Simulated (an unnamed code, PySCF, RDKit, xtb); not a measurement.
# GaSiNH3Se+: a search for the lowest isomer

Task: start from the formula GaSiNH3Se+ (charge +1), draw up candidate structures, narrow them down in stages, and characterise the one that lies lowest at 400 K.

Plan: many cheap relaxations first (GFN2-xTB), then density-functional screening, relaxation at BLYP-D3(BJ)/def2-SVP, vibrations and a final energy. The numbers are computed, not measured.

7 further runs of the same task are left out: 7 set aside as unsound or not needed.

## (1) Candidates

A program enumerates the bonding patterns with one Lewis structure each (two rings at most, one unusual centre or charged pair), with their diastereomers. O–O, O–halogen and N–halogen bonds and N–N–N chains are not drawn. That gives 109 candidates, of which 4 could not be built in three dimensions.

c003 [SiH]1=[N+]2[SeH+][Ga@H-]12; c011 [GaH]1[N@@]2[SeH+][Si@H]12; c031 [GaH2][N+]1=[SiH][Se]1; c032 [GaH2][Si]1=[NH+][Se]1; c042 [GaH2][Si]1=N[SeH+]1; c057 [SiH]1=[N+]2[GaH2-][Se@+]12; c061 [SeH][Si]1=[NH+][GaH]1; c071 [N]1=[SiH][SeH+][GaH]1; c079 [GaH]1[N@]2[SeH+][Si@H]12; c080 [GaH2][Se@+]1N=[SiH]1; c086 [SiH2]=N[Se][GaH+]; c104 N#[Si][GaH][SeH2+]; c114 [SiH2]1[N+]2=[Se+][Ga@H-]12; c125 [GaH2][N+]#[Si][SeH]; c138 [SiH3][Ga]1[N]=[Se+]1; c146 N1[Si@H]2[GaH][Se@+]12; c151 [SiH]1=[N+]2[GaH][Se@H]12; c180 [SiH]#[Se]1=[NH+][GaH]1; c191 [GaH+][SiH2]N=[Se]; c227 [GaH2]/[Si+]=[NH+]/[Se-]; c260 [GaH+][NH][SiH]=[Se]; c261 [NH2+]1[Si@@H]2[Se][Ga]12; c293 N=[SiH][Se][GaH+]; c300 [GaH+]/[N]=[SiH]\[SeH]; c302 [SeH2+][Si]1=[N][GaH]1; c311 [NH+]#[Si][GaH][SeH]; c323 [Se]=[Si]1[NH2+][GaH]1; c331 [NH2][Ga+][SiH]=[Se]; c353 [NH]1[Ga]2[SiH2][Se@+]12; c379 [Se-][N@@H+]1[SiH+][GaH]1; c392 [SiH2+][GaH][N]=[Se]; c393 N1[SiH2][Ga+][Se]1; c411 [GaH2][NH+]=[Si]=[Se]; c415 [GaH+]/[N]=[SiH]/[SeH]; c440 [Se]=[N+]1[SiH2][GaH]1; c446 [NH2+]1[Si]2=[Se+][Ga@H-]12; c448 [NH+]#[Si][Se][GaH2]; c452 [GaH]1[N@@H+]2[Se][Si@H]12; c472 [SiH2]1[N@]2[SeH+][Ga]12; c477 [SeH][Ga]1[NH+]=[SiH]1; and 65 more.

Candidates are built by distance geometry, with a force field where one applies, in up to four conformers (letters a to d). 6 starts with atoms placed at random are added, to find patterns that the rules miss.

## (2) Cheap relaxation of all starts

All 134 starts are relaxed the same way. One of them, c924a (enumerated, embedded by distance geometry), in full:

The input, start.xyz:

```xyz
7
c924a
Ga     0.088243    -0.771491     0.688530
N     -0.516567     1.054923     0.645059
Se     0.134419     2.750315     0.411180
Si     0.915906     1.241715     1.641581
H      0.775832    -1.322306    -0.625856
H     -0.573077    -1.755218     1.737807
H      0.538195     1.499641     3.077731
```

On the command line:

```
xtb start.xyz --gfn 2 --opt --chrg 1
```

Log (excerpt; [...] marks lines left out):

```text
* xtb version 6.7.1
[...]
          :  # basis functions                  37          :
[...]
          :  # electrons                        20          :
[...]
          :  Hamiltonian                  GFN2-xTB          :
[...]
          :  net charge                          1          :
          :  unpaired electrons                  0          :
[...]
   *** convergence criteria satisfied after 32 iterations ***
[...]
   *** GEOMETRY OPTIMIZATION CONVERGED AFTER 27 ITERATIONS ***
[...]
   *** convergence criteria satisfied after 3 iterations ***
[...]
         ::                     SUMMARY                     ::
         :::::::::::::::::::::::::::::::::::::::::::::::::::::
         :: total energy             -10.069035131458 Eh    ::
         :: gradient norm              0.000315511589 Eh/a0 ::
         :: HOMO-LUMO gap              0.272527542876 eV    ::
         ::.................................................::
         :: SCC energy               -10.111449597690 Eh    ::
         :: -> isotropic ES            0.113897795870 Eh    ::
         :: -> anisotropic ES         -0.007480782546 Eh    ::
         :: -> anisotropic XC         -0.003964871348 Eh    ::
         :: -> dispersion             -0.005717992732 Eh    ::
         :: repulsion energy           0.042414466232 Eh    ::
         :: add. restraining           0.000000000000 Eh    ::
         :: total charge               1.000000000000 e     ::
         :::::::::::::::::::::::::::::::::::::::::::::::::::::
[...]
        10        1.9898           -0.5298671             -14.4184 (HOMO)
        11        0.0102           -0.5198519             -14.1459 (LUMO)
[...]
          | TOTAL ENERGY              -10.069035131458 Eh   |
          | GRADIENT NORM               0.000315511589 Eh/α |
          | HOMO-LUMO GAP               0.272527542876 eV   |
           -------------------------------------------------
[...]
```

## (3) Distinct minima at GFN2-xTB

133 of the 134 relaxations converged; 45 ended on a minimum already found. 88 distinct structures remain, the lowest 22 here:

```tsv
label	start	SMILES after	spin	energy (kcal/mol)	note
c261a	drawn	[Ga].[NH2][SiH][Se] ‡	singlet	0.0	loosely bound
c529a	drawn	[NH2][SiH][Se][Ga] ‡	singlet	1.0	bonds changed
c958a	drawn	[Ga][NH][SiH][SeH] ‡	singlet	12.2	bonds changed
c939a	drawn	[Ga][NH][SiH][SeH] ‡	singlet	12.9	bonds changed
c608	random	[Ga][NH][Si][Se].[H][H] ‡	singlet	19.7	fell apart
c865a	drawn	[Ga].[NH2][Si][SeH] ‡	singlet	20.4	loosely bound
c508b	drawn and random	[Ga][NH]1[SiH2][Se]1 ‡	singlet	26.7	bonds changed
c725b	drawn	[SiH2][NH][Ga][Se] ‡	singlet	30.2	bonds changed
c393a	drawn	[SiH2][NH][Se][Ga] ‡	singlet	34.7	bonds changed
c293b	drawn	[NH+]1=[SiH][Se][GaH]1	singlet	35.6	bonds changed
c790a	drawn	[SiH2][N]([Ga])[SeH] ‡	singlet	36.0	bonds changed
c830a	drawn	[NH2][SiH][Ga][Se] ‡	singlet	38.5	
c658a	drawn	[Ga].[NH2][Se][SiH] ‡	singlet	39.2	loosely bound
c446a	drawn	[NH2]1[Si][Se][GaH]1 ‡	singlet	41.7	bonds changed
c331a	drawn	[NH2][Ga+][SiH]=[Se]	singlet	42.1	
c647b	drawn	[NH2][Ga+][SiH]=[Se]	singlet	42.2	bonds changed
c854a	drawn	[NH2][Si][Se][GaH] ‡	singlet	43.1	bonds changed
c725a	drawn	[NH]1[SiH2][Se][Ga+]1	singlet	45.9	
c568b	drawn	[Si][NH][GaH][SeH] ‡	singlet	46.3	bonds changed
c207	random	[Ga][N][SiH][SeH2] ‡	singlet	46.7	
c589b	drawn	[SeH2].[SiH][N][Ga] ‡	singlet	47.3	fell apart
c589a	drawn	[SeH2].[SiH][N][Ga] ‡	singlet	47.6	fell apart
```

‡ marks the bonded skeleton alone, with all bonds drawn single: no Lewis structure was assigned that passes a check against the bond lengths.

## (4) Second filter: single points

A choice of the minima (the low ones first, few conformers of a pattern, up to a cap) and the lowest that fell apart get a single point at r2SCAN-D4/def2-SVP on the tight-binding geometry, and one at HF/STO-3G for comparison. The lowest singlets are also tried as triplets at the same geometry (label ending in t). The first, c261a:

The input, input.yaml:

```yaml
crystal:
  periodic: [false, false, false]
  atoms:
    - {symbol: Ga, position_ang: [-0.481033, -1.006550, -0.560277]}
    - {symbol: "N", position_ang: [-1.223237, -1.146514, 1.805628]}
    - {symbol: Se, position_ang: [1.144242, -3.321083, 1.298958]}
    - {symbol: Si, position_ang: [-0.326267, -2.516275, 2.565525]}
    - {symbol: H, position_ang: [-2.233466, -1.243113, 1.881938]}
    - {symbol: H, position_ang: [-1.007968, -0.259879, 2.255631]}
    - {symbol: H, position_ang: [-0.931575, -2.656218, 3.886212]}
basis:
  gaussian:
    orbitals: def2-SVP
total_charge: 1
hamiltonian:
  xc: r2scan
  dispersion: d4
scf:
  lower_state_search: "off"
output:
  orbitals: {seedname: orbitals}
```

On the command line:

```
dft run input.yaml --threads 2 --pin off --max-ram 4350MiB --events-out events.jsonl --progress --plain --runs-dir runs
```

Log (excerpt; [...] marks lines left out):

```text
Warning: RAYON_NUM_THREADS=2 ignored (pool sized by the plan → 2); use --threads N
Functional definition: r2SCAN
  name "r2SCAN"
[...]
1243 factors; their error is unknown
[...]
mean field -127118.70455716 eV, -4671.5262283231 hartree, gradient 1.8e-6 eV, S^2 0.000000; 0 other end points of the search recorded, 0 dependent functions left out
reference -127118.70456828 eV, -4671.5262287315 hartree; 44, 44 occupied and 67, 67 virtual orbitals, 1243 factors
Total energy: -127118.75652348 eV, -4671.5281380501 hartree
Checks for a lower state left out: stability, starts, cluster_reference, orbital_swaps, neighbouring_geometries, increment
```

It took 1.7 s on 2 threads of Intel Xeon Gold 6455B (Sapphire Rapids), shared host.

Relative energies in kcal/mol, each column from its lowest structure that stays in one piece:

```tsv
label	SMILES	spin	GFN2-xTB	HF/STO-3G	r2SCAN-D4/def2-SVP
c529a	[NH2][SiH][Se][Ga] ‡	singlet	1.0	0.0	0.0
c261a	[Ga].[NH2][SiH][Se] ‡	singlet	0.0	18.6	12.3
c958a	[Ga][NH][SiH][SeH] ‡	singlet	12.2	19.0	20.5
c939a	[Ga][NH][SiH][SeH] ‡	singlet	12.9	21.8	22.0
c865a	[Ga].[NH2][Si][SeH] ‡	singlet	20.4	1.6	22.1
c608	[Ga][NH][Si][Se].[H][H] ‡	singlet	19.7	91.8	57.7
c261at	[Ga].[NH2][SiH][Se] ‡	triplet	–	–	76.9
c529at	[NH2][SiH][Se][Ga] ‡	triplet	–	–	77.3
c958at	[Ga][NH][SiH][SeH] ‡	triplet	–	–	103.1
```

‡ marks the bonded skeleton alone, with all bonds drawn single: no Lewis structure was assigned that passes a check against the bond lengths.

## (5) Patterns that tight binding lost

Some ordinary bonding patterns rearranged or fell apart under GFN2-xTB. Their starts are relaxed at r2SCAN-D4/def2-SVP instead (label ending in r). The first, c061ar:

The input, input.yaml:

```yaml
crystal:
  periodic: [false, false, false]
  atoms:
    - {symbol: Ga, position_ang: [0.647518, 1.835957, 2.481910]}
    - {symbol: "N", position_ang: [0.470567, -0.236367, 2.019080]}
    - {symbol: Se, position_ang: [-0.900318, -0.321302, -1.433574]}
    - {symbol: Si, position_ang: [-0.089114, 0.240910, 0.636213]}
    - {symbol: H, position_ang: [0.312311, -0.449412, -2.408458]}
    - {symbol: H, position_ang: [0.678504, -1.034599, 2.699124]}
    - {symbol: H, position_ang: [0.257604, 2.582204, 3.536742]}
basis:
  gaussian: {orbitals: def2-SVP}
total_charge: 1
hamiltonian: {xc: r2scan, dispersion: d4}
scf: {lower_state_search: off}
relax: {f_tol: 0.01}
output: {orbitals: {seedname: orbitals}}
```

On the command line:

```
dft run input.yaml --threads 2 --pin off --max-ram 4350MiB --events-out events.jsonl --progress --plain --runs-dir runs
```

Log (excerpt; [...] marks lines left out):

```text
Warning: RAYON_NUM_THREADS=2 ignored (pool sized by the plan → 2); use --threads N
[...]
Functional definition: r2SCAN
  name "r2SCAN"
[...]
1243 factors; their error is unknown
[...]
mean field -127115.40037590 eV, -4671.4048019013 hartree, gradient 2.7e-6 eV, S^2 0.000000; 0 other end points of the search recorded, 0 dependent functions left out
[...]
reference -127115.40038780 eV, -4671.4048023387 hartree; 44, 44 occupied and 67, 67 virtual orbitals, 1243 factors
[...]
Atom 3 at     0.128918     0.366835     0.468383 Å, force     0.000595     0.001260    -0.001071 eV/Å
Atom 4 at    -0.177470     0.198414    -2.184253 Å, force    -0.000244     0.000546    -0.000860 eV/Å
Atom 5 at     0.218455    -1.093886     2.593143 Å, force    -0.000303    -0.002561     0.002629 eV/Å
Atom 6 at     0.687782     2.706450     3.456165 Å, force    -0.000333    -0.000072    -0.002521 eV/Å
Dipole moment:     0.090902     0.367608     0.497948 e Å
Checks for a lower state left out: stability, starts, cluster_reference, orbital_swaps, neighbouring_geometries, increment
```

It took 34 s on 2 threads of Intel Xeon Gold 6455B (Sapphire Rapids), shared host.

Energies at r2SCAN-D4/def2-SVP after that relaxation, from the lowest structure of the screen (which was not relaxed at this level):

```tsv
label	SMILES	spin	energy (kcal/mol)
c061ar	[SeH][Si]1=[NH+][GaH]1	singlet	40.4
c323ar	[Se]=[Si]1[NH2+][GaH]1	singlet	42.6
c440ar	[Se]=[N+]1[SiH2][GaH]1	singlet	103.1
c452ar	[GaH]1[NH]2[Se][SiH]12 ‡	singlet	66.8
```

‡ marks the bonded skeleton alone, with all bonds drawn single: no Lewis structure was assigned that passes a check against the bond lengths.

## (6) Relaxing the best candidates

3 candidates are relaxed at BLYP-D3(BJ)/def2-SVP (chosen among the lowest in one piece). The first, c529a:

The input, input.yaml:

```yaml
crystal:
  periodic: [false, false, false]
  atoms:
    - {symbol: Ga, position_ang: [0.586822, 4.473424, -0.498533]}
    - {symbol: "N", position_ang: [0.337640, -1.161007, 1.545454]}
    - {symbol: Se, position_ang: [0.978064, 1.730749, 0.016834]}
    - {symbol: Si, position_ang: [-0.193244, 0.408146, 1.257315]}
    - {symbol: H, position_ang: [-0.158991, -1.848403, 2.094220]}
    - {symbol: H, position_ang: [1.198084, -1.526766, 1.162684]}
    - {symbol: H, position_ang: [-1.449878, 0.609356, 1.953737]}
basis:
  gaussian: {orbitals: def2-SVP}
total_charge: 1
hamiltonian: {xc: {name: BLYP}, dispersion: d3bj}
scf: {lower_state_search: "off"}
relax: {f_tol: 0.003}
```

On the command line:

```
dft run input.yaml --threads 2 --pin off --max-ram 4350MiB --events-out events.jsonl --progress --plain --runs-dir runs
```

Log (excerpt; [...] marks lines left out):

```text
Warning: RAYON_NUM_THREADS=2 ignored (pool sized by the plan → 2); use --threads N
[...]
Functional definition: BLYP
  name "BLYP"
[...]
1243 factors; their error is unknown
[...]
mean field -127123.88323347 eV, -4671.7165411671 hartree, gradient 2.2e-6 eV, S^2 0.000000; 0 other end points of the search recorded, 0 dependent functions left out
[...]
reference -127123.88358101 eV, -4671.7165539391 hartree; 44, 44 occupied and 67, 67 virtual orbitals, 1243 factors
[...]
Atom 3 at     0.018485     0.485741     1.145980 Å, force    -0.002617     0.000792     0.001298 eV/Å
Atom 4 at    -0.318439    -1.684188     2.123254 Å, force     0.000709    -0.000233    -0.000303 eV/Å
Atom 5 at     1.120499    -1.658648     1.192583 Å, force    -0.000130     0.000961    -0.000621 eV/Å
Atom 6 at    -1.236917     0.970454     1.780723 Å, force     0.002602    -0.000569    -0.001369 eV/Å
Dipole moment:    -0.546563    -0.331837     0.468227 e Å
Checks for a lower state left out: stability, starts, cluster_reference, orbital_swaps, neighbouring_geometries, increment
```

Run time: 10 s. Hardware: 2 threads of Intel Xeon Gold 6455B (Sapphire Rapids), shared host.

Energy change by step (eV): 0.0000, -0.0796, -0.1278, -0.1527, -0.1630, -0.1668, -0.1678, -0.1680, -0.1681, -0.1681.

After the run. Bond lengths: Ga1–Se3 2.747 Å, N2–Si4 1.685 Å, Se3–Si4 2.167 Å, N2–H5 1.027 Å, N2–H6 1.026 Å, Si4–H7 1.488 Å. Angles: Ga1–Se3–Si4 100.4°, N2–Si4–Se3 122.5°, N2–Si4–H7 111.1°, Se3–Si4–H7 126.4°, Si4–N2–H5 123.0°, Si4–N2–H6 123.8°, H5–N2–H6 113.2°.

## (7) After refinement

```tsv
label	spin	r2SCAN-D4/def2-SVP (kcal/mol)	BLYP-D3(BJ)/def2-SVP, relaxed (kcal/mol)	time	note
c529a	singlet	0.0	0.0	10 s	
c261a	singlet	12.3	2.1	25 s	rearranged to [NH2][SiH][Se][Ga] ‡
c958a	singlet	20.5	20.0	11 s
```

‡ marks the bonded skeleton alone, with all bonds drawn single: no Lewis structure was assigned that passes a check against the bond lengths.

c529a: Bond lengths: Ga1–Se3 2.747 Å, N2–Si4 1.685 Å, Se3–Si4 2.167 Å, N2–H5 1.027 Å, N2–H6 1.026 Å, Si4–H7 1.488 Å. Angles: Ga1–Se3–Si4 100.4°, N2–Si4–Se3 122.5°, N2–Si4–H7 111.1°, Se3–Si4–H7 126.4°, Si4–N2–H5 123.0°, Si4–N2–H6 123.8°, H5–N2–H6 113.2°.

c261a: Bond lengths: Ga1–Se3 2.721 Å, N2–Si4 1.691 Å, Se3–Si4 2.168 Å, N2–H5 1.028 Å, N2–H6 1.025 Å, Si4–H7 1.485 Å. Angles: Ga1–Se3–Si4 103.9°, N2–Si4–Se3 125.5°, N2–Si4–H7 110.9°, Se3–Si4–H7 123.6°, Si4–N2–H5 122.1°, Si4–N2–H6 125.1°, H5–N2–H6 112.6°.

c958a: Bond lengths: Ga1–N2 2.118 Å, N2–Si4 1.669 Å, Se3–Si4 2.235 Å, N2–H5 1.036 Å, Si4–H6 1.490 Å, Se3–H7 1.492 Å. Angles: Ga1–N2–Si4 136.3°, N2–Si4–Se3 118.7°, Ga1–N2–H5 110.8°, Si4–N2–H5 113.0°, N2–Si4–H6 122.8°, Se3–Si4–H6 118.5°, Si4–Se3–H7 90.6°.

## (8) Are they minima? Harmonic frequencies

The lowest few in one piece go on as finalists. Harmonic vibrations at BLYP-D3(BJ)/def2-SVP test each finalist and give the zero-point energy and the thermal terms. The first, c529a:

The input, input.yaml:

```yaml
crystal:
  periodic: [false, false, false]
  atoms:
    - {symbol: Ga, position_ang: [0.055619, 4.061776, -0.124316]}
    - {symbol: N, position_ang: [0.307510, -1.129320, 1.527602]}
    - {symbol: Se, position_ang: [1.351741, 1.639684, -0.114114]}
    - {symbol: Si, position_ang: [0.018485, 0.485741, 1.145980]}
    - {symbol: H, position_ang: [-0.318439, -1.684188, 2.123254]}
    - {symbol: H, position_ang: [1.120499, -1.658648, 1.192583]}
    - {symbol: H, position_ang: [-1.236917, 0.970454, 1.780723]}
basis:
  gaussian:
    orbitals: def2-SVP
total_charge: 1
hamiltonian:
  xc: {name: BLYP}
  dispersion: d3bj
scf:
  lower_state_search: "off"
phonons: {}
```

On the command line:

```
dft run input.yaml --threads 2 --pin off --max-ram 4350MiB --events-out events.jsonl --progress --plain --runs-dir runs
```

Log (excerpt; [...] marks lines left out):

```text
Warning: RAYON_NUM_THREADS=2 ignored (pool sized by the plan → 2); use --threads N
Functional definition: BLYP
  name "BLYP"
[...]
1243 factors; their error is unknown
[...]
mean field -127124.01103089 eV, -4671.7212376358 hartree, gradient 2.2e-6 eV, S^2 0.000000; 0 other end points of the search recorded, 0 dependent functions left out
[...]
reference -127124.01136450 eV, -4671.7212498956 hartree; 44, 44 occupied and 67, 67 virtual orbitals, 1243 factors
[...]
Atom 5 at     1.120499    -1.658648     1.192583 Å, force    -0.000156     0.000949    -0.000608 eV/Å
Atom 6 at    -1.236917     0.970454     1.780723 Å, force     0.002601    -0.000570    -0.001351 eV/Å
Dipole moment:    -0.546562    -0.331836     0.468226 e Å
Vibrations: 50.43 51.38 146.98 212.34 378.71 450.60 501.64 609.63 693.26 883.34 948.44 1482.52 2225.73 3438.60 3534.40 cm⁻¹, zero-point energy 0.967572 eV
Checks for a lower state left out: stability, starts, cluster_reference, orbital_swaps, neighbouring_geometries, increment
```

Run time: 37 s. Hardware: 2 threads of Intel Xeon Gold 6455B (Sapphire Rapids), shared host.

## (9) Thermal terms of the finalists

At 400 K and 1 atm, ideal gas, rigid rotor and harmonic oscillator:

```tsv
label	SMILES	spin	point group	lowest mode (cm⁻¹)	zero-point (kcal/mol)	G − E (kcal/mol)
c529a	[NH2][SiH][Se][Ga] ‡	singlet	Cs	50	22.3	-8.6
c261a	[NH2][SiH][Se][Ga] ‡	singlet	C1	40	22.3	-9.4
c958a	[Ga][NH][SiH][SeH] ‡	singlet	Cs	49	19.5	-11.2
```

Chiral structures get −RT ln 2 for their mirror image.

‡ marks the bonded skeleton alone, with all bonds drawn single: no Lewis structure was assigned that passes a check against the bond lengths.

## (10) The final energy

Single points at CCSD(T)/def2-SVP + MP2/def2-TZVPP - MP2/def2-SVP on the refined geometries decide the order.

c529a, CCSD(T)/def2-SVP:

The input, input.yaml:

```yaml
crystal:
  periodic: [false, false, false]
  atoms:
    - symbol: Ga
      position_ang: [0.055619, 4.061776, -0.124316]
    - symbol: "N"
      position_ang: [0.307510, -1.129320, 1.527602]
    - symbol: Se
      position_ang: [1.351741, 1.639684, -0.114114]
    - symbol: Si
      position_ang: [0.018485, 0.485741, 1.145980]
    - symbol: H
      position_ang: [-0.318439, -1.684188, 2.123254]
    - symbol: H
      position_ang: [1.120499, -1.658648, 1.192583]
    - symbol: H
      position_ang: [-1.236917, 0.970454, 1.780723]
basis:
  gaussian:
    orbitals: def2-SVP
total_charge: 1
correlation:
  method: ccsd_t
  frozen_orbitals: {Ga: 9, Si: 5, "N": 1, H: 0, Se: 9}
```

On the command line:

```
dft run input.yaml --threads 2 --pin off --max-ram 4350MiB --events-out events.jsonl --progress --plain --runs-dir runs
```

Log (excerpt; [...] marks lines left out):

```text
Warning: RAYON_NUM_THREADS=2 ignored (pool sized by the plan → 2); use --threads N
Functional definition: HF
  name "HF"
[...]
1091 factors; integrals over basis functions are off by at most 1.1e-3 eV
[...]
mean field -127006.71477817 eV, -4667.4106798546 hartree, gradient 3.7e-6 eV, S^2 0.000000; 0 other end points of the search recorded, 0 dependent functions left out
24 core orbitals not correlated: weight in the atoms' cores, before any rotation towards them, 1.000 or more for the frozen orbitals, at most 0.000 for the correlated occupied ones
reference -127006.71477817 eV, -4667.4106798546 hartree; 20, 20 occupied and 67, 67 virtual orbitals, 1091 factors
second order -18.17962711 eV of doubles, -0.00000000 eV of singles
cycle   1  -17.97314082 eV  change    2.1e-1 eV  update   1.2e-1
[...]
cycle   9  -18.68054218 eV  change   -3.9e-5 eV  update   3.9e-5
perturbative correction -0.62254615 eV, -0.0228781489 hartree
Total energy: -127026.01786650 eV, -4668.1200552666 hartree
```

It took 6.6 s on 2 threads of Intel Xeon Gold 6455B (Sapphire Rapids), shared host.

## (11) c529a at MP2/def2-TZVPP

Changes to input.yaml since step 10:

```diff
@@ -5,3 +5,3 @@
       position_ang: [0.055619, 4.061776, -0.124316]
-    - symbol: "N"
+    - symbol: N
       position_ang: [0.307510, -1.129320, 1.527602]
@@ -19,6 +19,6 @@
   gaussian:
-    orbitals: def2-SVP
+    orbitals: def2-TZVPP
 total_charge: 1
 correlation:
-  method: ccsd_t
+  method: mp2
   frozen_orbitals: {Ga: 9, Si: 5, "N": 1, H: 0, Se: 9}
```

On the command line:

```
dft run input.yaml --threads 2 --pin off --max-ram 4350MiB --events-out events.jsonl --progress --plain --runs-dir runs
```

Log (excerpt; [...] marks lines left out):

```text
Warning: RAYON_NUM_THREADS=2 ignored (pool sized by the plan → 2); use --threads N
Functional definition: HF
  name "HF"
[...]
1322 factors; integrals over basis functions are off by at most 1.0e-3 eV
[...]
mean field -127026.33931566 eV, -4668.1318683053 hartree, gradient 1.4e-6 eV, S^2 0.000000; 0 other end points of the search recorded, 0 dependent functions left out
24 core orbitals not correlated: weight in the atoms' cores, before any rotation towards them, 1.000 or more for the frozen orbitals, at most 0.000 for the correlated occupied ones
reference -127026.33931566 eV, -4668.1318683053 hartree; 20, 20 occupied and 167, 167 virtual orbitals, 1322 factors
second order -20.95755223 eV of doubles, -0.00000000 eV of singles
Total energy: -127047.29686789 eV, -4668.9020441441 hartree
```

It took 3.9 s on 2 threads of Intel Xeon Gold 6455B (Sapphire Rapids), shared host.

(Part 1 of 2 ends here.)
